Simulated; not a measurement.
# CClCuO: levels of theory, part 2 of 2

Aim: for CClCuO, compare levels of theory; the runs are relaxing the atoms and harmonic vibrations.

DFT PBE, Gaussian basis def2-SVP, and further levels as typed in the inputs. The steps go on from the part before.

## 9. Harmonic vibrations

It takes the final geometry of step 8.

Contents of input.yaml:

```yaml
crystal:
  periodic: [false, false, false]
  atoms:
    - { symbol: O, position_ang: [0.0, 0.0, -0.00085142] }
    - { symbol: C, position_ang: [0.0, 0.0, 1.13303283] }
    - { symbol: Cu, position_ang: [0.0, 0.0, 2.90427127] }
    - { symbol: Cl, position_ang: [0.0, 0.0, 4.96354731] }
basis:
  gaussian: { orbitals: def2-TZVPP }
hamiltonian:
  xc: r2scan
phonons: {}
```

The run is started by

```
> dft run input.yaml --threads 8 --pin off --max-ram 12288MiB --backend cpu --events-out ev --progress --plain --runs-dir out
```

What it wrote (excerpt; [...] marks lines left out):

```text
Warning: RAYON_NUM_THREADS=8 ignored (pool sized by the plan → 8); use --threads N
[...]
Functional definition: r2SCAN
[...]
1130 factors; their error is unknown
[...]
mean field -60248.83573757 eV, -2214.1038752280 hartree, gradient 1.9e-5 eV, S^2 0.000000; 0 other end points of the search recorded, 0 dependent functions left out
[...]
reference -60248.83575112 eV, -2214.1038757260 hartree; 30, 30 occupied and 138, 138 virtual orbitals, 1130 factors
[...]
1130 factors; their error is unknown
mean field -60248.83573307 eV, -2214.1038750628 hartree, gradient 1.9e-6 eV, S^2 0.000000; 0 other end points of the search recorded, 0 dependent functions left out
[...]
reference -60248.83574663 eV, -2214.1038755609 hartree; 30, 30 occupied and 138, 138 virtual orbitals, 1130 factors
[...]
1130 factors; their error is unknown
[...]
reference -60248.83570185 eV, -2214.1038739154 hartree; 30, 30 occupied and 138, 138 virtual orbitals, 1130 factors
[...]
1130 factors; their error is unknown
mean field -60248.83568890 eV, -2214.1038734396 hartree, gradient 1.9e-6 eV, S^2 0.000000; 0 other end points of the search recorded, 0 dependent functions left out
[...]
reference -60248.83570246 eV, -2214.1038739377 hartree; 30, 30 occupied and 138, 138 virtual orbitals, 1130 factors
Total energy: -60248.83575112 eV, -2214.1038757260 hartree
Atom 0 at     0.000000     0.000000    -0.000851 Å, force    -0.000000     0.000000     0.000053 eV/Å
Atom 1 at     0.000000     0.000000     1.133033 Å, force    -0.000000    -0.000000    -0.000126 eV/Å
Atom 2 at     0.000000     0.000000     2.904271 Å, force     0.000000     0.000000     0.000274 eV/Å
Atom 3 at     0.000000     0.000000     4.963547 Å, force    -0.000000    -0.000000    -0.000200 eV/Å
Dipole moment:     0.000000     0.000000    -0.810574 e Å
Vibrations: 77.25 77.25 377.37 396.49 396.49 531.64 2176.46 cm⁻¹, zero-point energy 0.250011 eV
```

It took 23 s on 8 threads of Intel Xeon Platinum 8488C (Sapphire Rapids), shared host; peak memory 0.27 GiB.

Harmonic frequencies from the force constants, with rigid motions projected out (i: imaginary):

```tsv
mode	cm⁻¹
1	78
2	78
3	379
4	397
5	397
6	533
7	2177
```

## 10. Relaxing the atoms: B3LYP, Gaussian basis def2-TZVPP

Contents of input.yaml:

```yaml
relax:
  f_tol: 0.001
  max_steps: 200
crystal:
  periodic: [false, false, false]
  atoms:
    - { symbol: O, position_ang: [0.0, 0.0, 0.0] }
    - { symbol: C, position_ang: [0.0, 0.0, 1.13] }
    - { symbol: Cu, position_ang: [0.0, 0.0, 2.91] }
    - { symbol: Cl, position_ang: [0.0, 0.0, 4.96] }
basis:
  gaussian: { orbitals: def2-TZVPP }
hamiltonian:
  xc: { name: B3LYP }
```

The run is started by

```
> dft run input.yaml --threads 8 --pin off --max-ram 12288MiB --backend cpu --events-out ev --progress --plain --runs-dir out
```

What it wrote (excerpt; [...] marks lines left out):

```text
Warning: RAYON_NUM_THREADS=8 ignored (pool sized by the plan → 8); use --threads N
[...]
Functional definition: B3LYP
[...]
1217 factors; their error is unknown
[...]
mean field -60253.03787155 eV, -2214.2583008035 hartree, gradient 1.7e-5 eV, S^2 0.000000; 0 other end points of the search recorded, 0 dependent functions left out
[...]
reference -60253.03810988 eV, -2214.2583095621 hartree; 30, 30 occupied and 138, 138 virtual orbitals, 1217 factors
relax step   1: F+E_penalty+E_count = -60253.03787155 eV  Δ(F+E_penalty+E_count) = +0.000e0 eV  max|allowed force component| = 8.881e-1 eV/Å  Δτ_max = 0.0000 Å  (36 SCF iters, accepted)
[...]
relax step   6: F+E_penalty+E_count = -60253.06062411 eV  Δ(F+E_penalty+E_count) = -3.602e-5 eV  max|allowed force component| = 3.650e-3 eV/Å  Δτ_max = 0.0014 Å  (40 SCF iters, accepted)
[...]
relax step   7: F+E_penalty+E_count = -60253.06062417 eV  Δ(F+E_penalty+E_count) = -6.213e-8 eV  max|allowed force component| = 2.944e-5 eV/Å  Δτ_max = 0.0000 Å  (23 SCF iters, accepted)
1217 factors; their error is unknown
mean field -60253.06062417 eV, -2214.2591369469 hartree, gradient 2.4e-5 eV, S^2 0.000000; 1 other end points of the search recorded, 0 dependent functions left out
[...]
reference -60253.06086296 eV, -2214.2591457222 hartree; 30, 30 occupied and 138, 138 virtual orbitals, 1217 factors
Total energy: -60253.06086296 eV, -2214.2591457222 hartree
Atom 0 at     0.000000     0.000000    -0.026749 Å, force     0.000000    -0.000000    -0.000030 eV/Å
Atom 1 at    -0.000000     0.000000     1.099959 Å, force    -0.000000     0.000000     0.000023 eV/Å
Atom 2 at    -0.000000    -0.000000     2.919748 Å, force     0.000000    -0.000000    -0.000001 eV/Å
Atom 3 at     0.000000     0.000000     5.007042 Å, force     0.000000     0.000000     0.000008 eV/Å
Dipole moment:     0.000000     0.000000    -0.970143 e Å
```

It took 12 s on 8 threads of Intel Xeon Platinum 8488C (Sapphire Rapids), shared host; peak memory 0.45 GiB.

Relaxation path:

```csv
step,E - E(step 1) (eV),largest force component (eV/Å)
1,0.0000,0.8881
2,-0.0174,0.4454
3,-0.0225,0.0999
4,-0.0215,0.5605
5,-0.0227,0.0245
6,-0.0228,0.0037
7,-0.0228,0.0000
```

Step 1 is the start. Step 4 was tried and not accepted.

Before: Bond lengths: O1–C2 1.130 Å, C2–Cu3 1.780 Å, Cu3–Cl4 2.050 Å. Angles: O1–C2–Cu3 180.0°, C2–Cu3–Cl4 180.0°.

After: Bond lengths: O1–C2 1.127 Å, C2–Cu3 1.820 Å, Cu3–Cl4 2.087 Å. Angles: O1–C2–Cu3 180.0°, C2–Cu3–Cl4 180.0°.

## 11. Harmonic vibrations

It takes the final geometry of step 10.

Contents of input.yaml:

```yaml
crystal:
  periodic: [false, false, false]
  atoms:
    - { symbol: O, position_ang: [0.0, 0.0, -0.02674942] }
    - { symbol: C, position_ang: [0.0, 0.0, 1.09995885] }
    - { symbol: Cu, position_ang: [0.0, 0.0, 2.91974848] }
    - { symbol: Cl, position_ang: [0.0, 0.0, 5.00704209] }
basis:
  gaussian: { orbitals: def2-TZVPP }
hamiltonian:
  xc: { name: B3LYP }
phonons: {}
```

The run is started by

```
> dft run input.yaml --threads 8 --pin off --max-ram 12288MiB --backend cpu --events-out ev --progress --plain --runs-dir out
```

What it wrote (excerpt; [...] marks lines left out):

```text
Warning: RAYON_NUM_THREADS=8 ignored (pool sized by the plan → 8); use --threads N
[...]
[... 1 set-up line as earlier in the session ...]
[...]
1217 factors; their error is unknown
[...]
mean field -60253.06062417 eV, -2214.2591369469 hartree, gradient 7.6e-5 eV, S^2 0.000000; 0 other end points of the search recorded, 0 dependent functions left out
[...]
reference -60253.06086296 eV, -2214.2591457222 hartree; 30, 30 occupied and 138, 138 virtual orbitals, 1217 factors
[...]
1217 factors; their error is unknown
mean field -60253.06062010 eV, -2214.2591367975 hartree, gradient 1.2e-6 eV, S^2 0.000000; 0 other end points of the search recorded, 0 dependent functions left out
[...]
reference -60253.06085889 eV, -2214.2591455728 hartree; 30, 30 occupied and 138, 138 virtual orbitals, 1217 factors
[...]
1217 factors; their error is unknown
[...]
reference -60253.06081883 eV, -2214.2591441004 hartree; 30, 30 occupied and 138, 138 virtual orbitals, 1217 factors
[...]
1217 factors; their error is unknown
mean field -60253.06057965 eV, -2214.2591353109 hartree, gradient 2.4e-6 eV, S^2 0.000000; 0 other end points of the search recorded, 0 dependent functions left out
[...]
reference -60253.06081842 eV, -2214.2591440854 hartree; 30, 30 occupied and 138, 138 virtual orbitals, 1217 factors
Total energy: -60253.06086296 eV, -2214.2591457222 hartree
Atom 0 at     0.000000     0.000000    -0.026749 Å, force     0.000000    -0.000000    -0.000022 eV/Å
Atom 1 at     0.000000     0.000000     1.099959 Å, force    -0.000000     0.000000     0.000014 eV/Å
Atom 2 at     0.000000     0.000000     2.919748 Å, force     0.000000    -0.000000     0.000001 eV/Å
Atom 3 at     0.000000     0.000000     5.007042 Å, force     0.000000     0.000000     0.000007 eV/Å
Dipole moment:     0.000000     0.000000    -0.970142 e Å
Vibrations: 74.68 74.68 346.88 369.14 369.14 484.57 2213.20 cm⁻¹, zero-point energy 0.243770 eV
```

Wall time 27 s (8 threads of Intel Xeon Platinum 8488C (Sapphire Rapids), shared host); peak memory 0.44 GiB.

Harmonic frequencies from the force constants, with rigid motions projected out (i: imaginary):

```tsv
mode	cm⁻¹
1	75
2	75
3	348
4	369
5	369
6	486
7	2214
```

## 12. Relaxing the atoms: PBE0, Gaussian basis def2-TZVPP

Contents of input.yaml:

```yaml
relax:
  f_tol: 0.001
  max_steps: 200
crystal:
  periodic: [false, false, false]
  atoms:
    - { symbol: O, position_ang: [0.0, 0.0, 0.0] }
    - { symbol: C, position_ang: [0.0, 0.0, 1.13] }
    - { symbol: Cu, position_ang: [0.0, 0.0, 2.91] }
    - { symbol: Cl, position_ang: [0.0, 0.0, 4.96] }
basis:
  gaussian: { orbitals: def2-TZVPP }
hamiltonian:
  xc: pbe0
```

The run is started by

```
> dft run input.yaml --threads 8 --pin off --max-ram 12288MiB --backend cpu --events-out ev --progress --plain --runs-dir out
```

What it wrote (excerpt; [...] marks lines left out):

```text
Warning: RAYON_NUM_THREADS=8 ignored (pool sized by the plan → 8); use --threads N
[...]
Functional definition: PBE0
[...]
1259 factors; their error is unknown
[...]
mean field -60237.00369196 eV, -2213.6690555719 hartree, gradient 5.7e-5 eV, S^2 0.000000; 0 other end points of the search recorded, 0 dependent functions left out
[...]
reference -60237.00372424 eV, -2213.6690567582 hartree; 30, 30 occupied and 138, 138 virtual orbitals, 1259 factors
relax step   1: F+E_penalty+E_count = -60237.00369196 eV  Δ(F+E_penalty+E_count) = +0.000e0 eV  max|allowed force component| = 1.001e0 eV/Å  Δτ_max = 0.0000 Å  (30 SCF iters, accepted)
[...]
relax step   4: F+E_penalty+E_count = -60237.01432992 eV  Δ(F+E_penalty+E_count) = -6.481e-5 eV  max|allowed force component| = 3.084e-3 eV/Å  Δτ_max = 0.0015 Å  (37 SCF iters, accepted)
[...]
relax step   5: F+E_penalty+E_count = -60237.01433010 eV  Δ(F+E_penalty+E_count) = -1.768e-7 eV  max|allowed force component| = 1.795e-4 eV/Å  Δτ_max = 0.0001 Å  (22 SCF iters, accepted)
1259 factors; their error is unknown
[...]
mean field -60237.01433010 eV, -2213.6694465163 hartree, gradient 1.5e-5 eV, S^2 0.000000; 1 other end points of the search recorded, 0 dependent functions left out
[...]
reference -60237.01436230 eV, -2213.6694476998 hartree; 30, 30 occupied and 138, 138 virtual orbitals, 1259 factors
Total energy: -60237.01436230 eV, -2213.6694476998 hartree
Atom 0 at    -0.000000     0.000000    -0.014525 Å, force    -0.000000     0.000000     0.000180 eV/Å
Atom 1 at     0.000000     0.000000     1.109974 Å, force     0.000000    -0.000000    -0.000151 eV/Å
Atom 2 at    -0.000000    -0.000000     2.916132 Å, force    -0.000000    -0.000000     0.000060 eV/Å
Atom 3 at     0.000000     0.000000     4.988420 Å, force     0.000000     0.000000    -0.000089 eV/Å
Dipole moment:    -0.000000     0.000000    -0.990112 e Å
```

It took 7.8 s on 8 threads of Intel Xeon Platinum 8488C (Sapphire Rapids), shared host; peak memory 0.46 GiB.

The steps of the relaxation:

| step | energy from step 1 (eV) | largest force component (eV/Å) |
| --- | --- | --- |
| 1 | 0.0000 | 1.0011 |
| 2 | -0.0082 | 0.2958 |
| 3 | -0.0106 | 0.0529 |
| 4 | -0.0106 | 0.0031 |
| 5 | -0.0106 | 0.0002 |

Step 1 is the start.

Before: Bond lengths: O1–C2 1.130 Å, C2–Cu3 1.780 Å, Cu3–Cl4 2.050 Å. Angles: O1–C2–Cu3 180.0°, C2–Cu3–Cl4 180.0°.

After: Bond lengths: O1–C2 1.124 Å, C2–Cu3 1.806 Å, Cu3–Cl4 2.072 Å. Angles: O1–C2–Cu3 180.0°, C2–Cu3–Cl4 180.0°.

## 13. Summary of results

The summary covers parts 1 to 2.

```
step                                    level  energy above the lowest (eV)  charge  2S+1 typed  ⟨S²⟩  dipole (D)   time
   2             PBE, Gaussian basis def2-SVP                         0.000       0           1  0.00        3.69  2.7 s
   3             PBE, Gaussian basis def2-SVP                         0.000       0           1  0.00        3.69    7 s
   4  Hartree-Fock, Gaussian basis def2-TZVPP                         0.000       0           1  0.00        7.45   12 s
   5  Hartree-Fock, Gaussian basis def2-TZVPP                         0.000       0           1  0.00        7.45   25 s
   6           PBE, Gaussian basis def2-TZVPP                         0.000       0           1  0.00        3.68  5.2 s
   7           PBE, Gaussian basis def2-TZVPP                         0.000       0           1  0.00        3.68   15 s
   8        r2SCAN, Gaussian basis def2-TZVPP                         0.000       0           1  0.00        3.89  7.1 s
   9        r2SCAN, Gaussian basis def2-TZVPP                         0.000       0           1  0.00        3.89   23 s
  10         B3LYP, Gaussian basis def2-TZVPP                         0.000       0           1  0.00        4.66   12 s
  11         B3LYP, Gaussian basis def2-TZVPP                         0.000       0           1  0.00        4.66   27 s
  12          PBE0, Gaussian basis def2-TZVPP                           n/a       0           1  0.00        4.76  7.8 s
```

Energies compare only among runs of one formula, size, charge, level and basis; each such set counts from its lowest member.

| quantity | value |
| --- | --- |
| harmonic frequencies (step 3) | 75 to 2137 cm⁻¹ |
| zero-point energy (step 3) | 0.243 eV |
| harmonic frequencies (step 5) | 56 to 2501 cm⁻¹ |
| zero-point energy (step 5) | 0.234 eV |
| harmonic frequencies (step 7) | 76 to 2114 cm⁻¹ |
| zero-point energy (step 7) | 0.244 eV |
| harmonic frequencies (step 9) | 78 to 2177 cm⁻¹ |
| zero-point energy (step 9) | 0.250 eV |
| harmonic frequencies (step 11) | 75 to 2214 cm⁻¹ |
| zero-point energy (step 11) | 0.244 eV |

**Reading.** In step 3 all modes are real: a minimum. In step 5 all modes are real: a minimum. In step 7 all modes are real: a minimum. In step 9 all modes are real: a minimum. In step 11 all modes are real: a minimum.
